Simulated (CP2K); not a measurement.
**Sn2H6: AM1**

Aim: the energy change on altering one bond length of Sn2H6 at AM1, from 2 runs. Input form: an ASE script.

The calculation is run with CP2K 2026.2.

2 further runs of the same task are left out: 2 set aside as unsound or not needed.

## 1. Starting point

Sn2H6: 8 atoms, total charge 0, spin state singlet. The shape comes from GFN2-xTB, which is rough for such elements, and wasn't checked as a minimum.

Bond lengths: Sn1–Sn5 2.712 Å, Sn1–H2 1.664 Å, Sn1–H3 1.664 Å, Sn1–H4 1.664 Å, Sn5–H6 1.664 Å, Sn5–H7 1.664 Å, Sn5–H8 1.664 Å. Some angles: Sn1–Sn5–H6 112.8°, Sn1–Sn5–H7 112.8°, Sn1–Sn5–H8 112.8°, H2–Sn1–Sn5 112.8°, H3–Sn1–Sn5 112.8°, H4–Sn1–Sn5 112.8°, H6–Sn5–H7 106.0°, H6–Sn5–H8 106.0°, H7–Sn5–H8 106.0°, H2–Sn1–H3 105.9°.

## 2. Energy and gradient at AM1

The input, cp2k_ase.py:

```python
import numpy as np
from ase import Atoms
from ase.calculators.cp2k import CP2K

atoms = Atoms(['Sn', 'H', 'H', 'H', 'Sn', 'H', 'H', 'H'],
              positions=[(-0.845990, 0.790250, -0.706020),
                         (-2.327780, 0.966960, 0.029340),
                         (-0.257170, 2.330890, -0.923880),
                         (-1.158990, 0.200110, -2.229640),
                         (0.845930, -0.790480, 0.705910),
                         (2.315230, -0.995890, -0.046940),
                         (0.241940, -2.320380, 0.955170),
                         (1.186840, -0.181460, 2.216070)])
atoms.set_cell([12.6, 12.7, 12.4])
atoms.center()
inp = """
&FORCE_EVAL
 METHOD QS
 &DFT
  CHARGE 0
  MULTIPLICITY 1
  ! Quickstep
  &QS
   METHOD AM1
   EPS_DEFAULT 1.0E-10
   &SE
    &COULOMB
     CUTOFF [angstrom] 50
     RC_RANGE [angstrom] 0
    &END COULOMB
    &EXCHANGE
     CUTOFF [angstrom] 50
     RC_RANGE [angstrom] 0
    &END EXCHANGE
   &END SE
  &END QS
  &POISSON
   PERIODIC NONE
   POISSON_SOLVER ANALYTIC
  &END POISSON
  ! self-consistent field
  &SCF
   SCF_GUESS ATOMIC
   EPS_SCF 1.0E-06
   MAX_SCF 150
   &DIAGONALIZATION
    ALGORITHM STANDARD
   &END DIAGONALIZATION
   &MIXING
    METHOD DIRECT_P_MIXING
    ALPHA 0.4
   &END MIXING
  &END SCF
  &PRINT
   &MOMENTS
    PERIODIC F
    REFERENCE COM
    MAX_MOMENT 1
   &END MOMENTS
   &MO ON
    ENERGIES T
    OCCUPATION_NUMBERS T
    NDIGITS 6
    &EACH
     QS_SCF 0
    &END EACH
    ADD_LAST NUMERIC
   &END MO
   &HIRSHFELD OFF
   &END HIRSHFELD
  &END PRINT
 &END DFT
 ! structure
 &SUBSYS
 &END SUBSYS
&END FORCE_EVAL
"""
calculator = CP2K(command="cp2k.psmp -s", label="gas", inp=inp, basis_set=None, basis_set_file=None, potential_file=None, pseudo_potential=None, xc=None, cutoff=None, max_scf=None, charge=None, uks=False,
            force_eval_method=None, print_level="LOW", poisson_solver=None, stress_tensor=False)
atoms.calc = calculator
e = atoms.get_potential_energy()
f = atoms.get_forces()
print(f"energy = {e:.6f} eV")
print("forces (eV/angstrom):")
for s, v in zip(atoms.get_chemical_symbols(), f):
    print(f"{s:2s} {v[0]:10.5f} {v[1]:10.5f} {v[2]:10.5f}")
```

On the command line:

```
$ OMP_NUM_THREADS=1 python cp2k_ase.py
```

Standard output:

```text
energy = -246.291972 eV
forces (eV/angstrom):
Sn   -0.15168    0.14214   -0.12621
H     0.43730   -0.10581   -0.12976
H    -0.08227   -0.44808    0.10883
H     0.14412    0.08711    0.43688
Sn    0.15223   -0.14096    0.12642
H    -0.43460    0.11289    0.13453
H     0.08580    0.44472   -0.11709
H    -0.15092   -0.09202   -0.43360
```

gas.out:

```text
CP2K| version string:                                       CP2K version 2026.2
 CP2K| Input file name                                                   gas.inp

 GLOBAL| Basis set file name                                           BASIS_SET
 GLOBAL| Potential file name                                           POTENTIAL
 GLOBAL| Coordinate file name                                      __STD_INPUT__
 GLOBAL| Method name                                                        CP2K
 GLOBAL| Project name                                                        gas
 GLOBAL| Run type                                                   ENERGY_FORCE
 GLOBAL| FFT library                                                       FFTW3
 GLOBAL| Diagonalization library                                       ScaLAPACK
 GLOBAL| Global print level                                                  LOW
 GLOBAL| Total number of message passing processes                             1
 GLOBAL| Number of threads for this process                                    1
 GLOBAL| CPU model name                                                  UNKNOWN

 GENERATE|  Preliminary Number of Bonds generated:                             0
 GENERATE|  Achieved consistency in connectivity generation.

 *** WARNING in qs_kind_types.F:2264 :: Information provided in the input ***
 *** file regarding BASIS for KIND <Sn> will be ignored!                  ***

 *** WARNING in qs_kind_types.F:2264 :: Information provided in the input ***
 *** file regarding BASIS for KIND <H> will be ignored!                   ***

                                   2008 - 2015

 SEMIEMPIRICAL|                             Coulomb Integral cutoff/taper values
 SEMIEMPIRICAL| Cutoff [a.u.]                                             94.486
 SEMIEMPIRICAL| Taper  [a.u.]                                             94.486
 SEMIEMPIRICAL| Range  [a.u.]                                              0.000

 SEMIEMPIRICAL|                            Exchange Integral cutoff/taper values
 SEMIEMPIRICAL| Cutoff [a.u.]                                             94.486
 SEMIEMPIRICAL| Taper  [a.u.]                                             94.486
 SEMIEMPIRICAL| Range  [a.u.]                                              0.000

 TOTAL NUMBERS AND MAXIMUM NUMBERS

  Total number of            - Atomic kinds:                                   2
                             - Atoms:                                          8
                             - Shell sets:                                    10
                             - Shells:                                        10
                             - Primitive Cartesian functions:                 60
                             - Cartesian basis functions:                     14
                             - Spherical basis functions:                     14

  Maximum angular momentum of the orbital basis functions:                     1

 SCF PARAMETERS         Density guess:                                    ATOMIC
                        --------------------------------------------------------
                        max_scf:                                             150
                        max_scf_history:                                       0
                        max_diis:                                              4
                        --------------------------------------------------------
                        eps_scf:                                        1.00E-06
                        eps_scf_history:                                0.00E+00
                        eps_diis:                                       1.00E-01
                        eps_eigval:                                     1.00E-05
                        --------------------------------------------------------
                        level_shift [a.u.]:                             0.000000
                        --------------------------------------------------------
                        Mixing method:                           DIRECT_P_MIXING
                        --------------------------------------------------------
                        No outer SCF

 Extrapolation method: initial_guess

 Number of electrons:                                                         14
 Number of occupied orbitals:                                                  7
 Number of molecular orbitals:                                                 7

 Number of orbital functions:                                                 14
 Number of independent orbital functions:                                     14

 SCF WAVEFUNCTION OPTIMIZATION

  Step     Update method      Time    Convergence         Total energy    Change
  ------------------------------------------------------------------------------
     1 P_Mix/Diag. 0.40E+00    0.0     0.78133685        -6.5758581923 -6.58E+00
     2 P_Mix/Diag. 0.40E+00    0.0     0.46896256        -7.3129002492 -7.37E-01
     3 P_Mix/Diag. 0.40E+00    0.0     0.28130247        -7.9165007687 -6.04E-01
     4 P_Mix/Diag. 0.40E+00    0.0     0.16870714        -8.3370654533 -4.21E-01
     5 P_Mix/Diag. 0.40E+00    0.0     0.10117260        -8.6105508069 -2.73E-01
     6 P_Mix/Diag. 0.40E+00    0.0     0.06067294        -8.7823136781 -1.72E-01
     7 DIIS/Diag.  0.81E-03    0.0     0.03659913        -8.8881651887 -1.06E-01
     8 DIIS/Diag.  0.33E-03    0.0     0.00171343        -9.0510623807 -1.63E-01
     9 DIIS/Diag.  0.34E-03    0.0     0.00454698        -9.0510607164  1.66E-06
    10 DIIS/Diag.  0.51E-03    0.0     0.00323199        -9.0510556008  5.12E-06
    11 DIIS/Diag.  0.75E-04    0.0     0.00044581        -9.0510635803 -7.98E-06
    12 DIIS/Diag.  0.14E-05    0.0     0.00000350        -9.0510638243 -2.44E-07
    13 DIIS/Diag.  0.27E-06    0.0     0.00000055        -9.0510638244 -3.63E-11

  *** SCF run converged in    13 steps ***

  Core-core repulsion energy [eV]:                            395.49547702159560
  Core Hamiltonian energy [eV]:                              -331.89754216796041
  Two-electron integral energy [eV]:                         -619.77981377712536
  Electronic energy [eV]:                                    -641.78744905652309

  Total energy [eV]:                                         -246.29197203492748

  Atomic reference energy [eV]:                               249.57398443648415
  Heat of formation [kcal/mol]:                                75.68500996749266

 MO| EIGENVALUES AND OCCUPATION NUMBERS
 MO|
 MO|  Index      Eigenvalue [a.u.]        Eigenvalue [eV]             Occupation
 MO|      1              -0.565701             -15.393520               2.000000
 MO|      2              -0.555823             -15.124711               2.000000
 MO|      3              -0.453304             -12.335042               2.000000
 MO|      4              -0.453282             -12.334430               2.000000
 MO|      5              -0.418923             -11.399474               2.000000
 MO|      6              -0.418904             -11.398961               2.000000
 MO|      7              -0.384885             -10.473266               2.000000
 MO| Sum:                                                              14.000000
 MO| E(Fermi):           -0.384885 a.u.        -10.473266 eV

 SE_DIPOLE| Dipole type                                             non-periodic
 SE_DIPOLE| Moment [a.u.]          -0.00000263       0.00027171       0.00011474
 SE_DIPOLE| Moment [Debye]         -0.00000669       0.00069062       0.00029165
 SE_DIPOLE| Derivative [a.u.]       0.00000000       0.00000000       0.00000000

 ENERGY| Total FORCE_EVAL ( QS ) energy [hartree]             -9.051063824364205

 -------------------------------------------------------------------------------
 -                                                                             -
 -                                T I M I N G                                  -
 -                                                                             -
 -------------------------------------------------------------------------------
 SUBROUTINE                       CALLS  ASD         SELF TIME        TOTAL TIME
                                MAXIMUM       AVERAGE  MAXIMUM  AVERAGE  MAXIMUM
 CP2K                                 1  1.0    0.072    0.072    0.110    0.110
 qs_forces                            1  2.0    0.000    0.000    0.023    0.023
 qs_energies                          1  3.0    0.000    0.000    0.021    0.021
 scf_env_do_scf                       1  4.0    0.000    0.000    0.020    0.020
 scf_env_do_scf_inner_loop           13  5.0    0.001    0.001    0.020    0.020
 qs_scf_new_mos                      13  6.0    0.000    0.000    0.013    0.013
 read_input                           1  2.0    0.005    0.005    0.009    0.009
 calculate_dm_sparse                 13  7.0    0.000    0.000    0.007    0.007
 cp_dbcsr_plus_fm_fm_t               13  8.0    0.000    0.000    0.007    0.007
 dbcsr_multiply_generic              13  9.0    0.001    0.001    0.006    0.006
 rebuild_ks_matrix                   14  6.8    0.000    0.000    0.005    0.005
 build_se_fock_matrix                14  7.8    0.000    0.000    0.005    0.005
 qs_ks_update_qs_env                 13  6.0    0.000    0.000    0.005    0.005
 build_fock_matrix_coulomb           14  8.8    0.001    0.001    0.004    0.004
 qs_init_subsys                       1  2.0    0.001    0.001    0.004    0.004
 -------------------------------------------------------------------------------

 -------------------------------------------------------------------------------
```

It took 1.4 s on 1 thread of Arm Neoverse N1, shared host; peak memory 0.13 GiB.

(Part 1 of 2 ends here.)
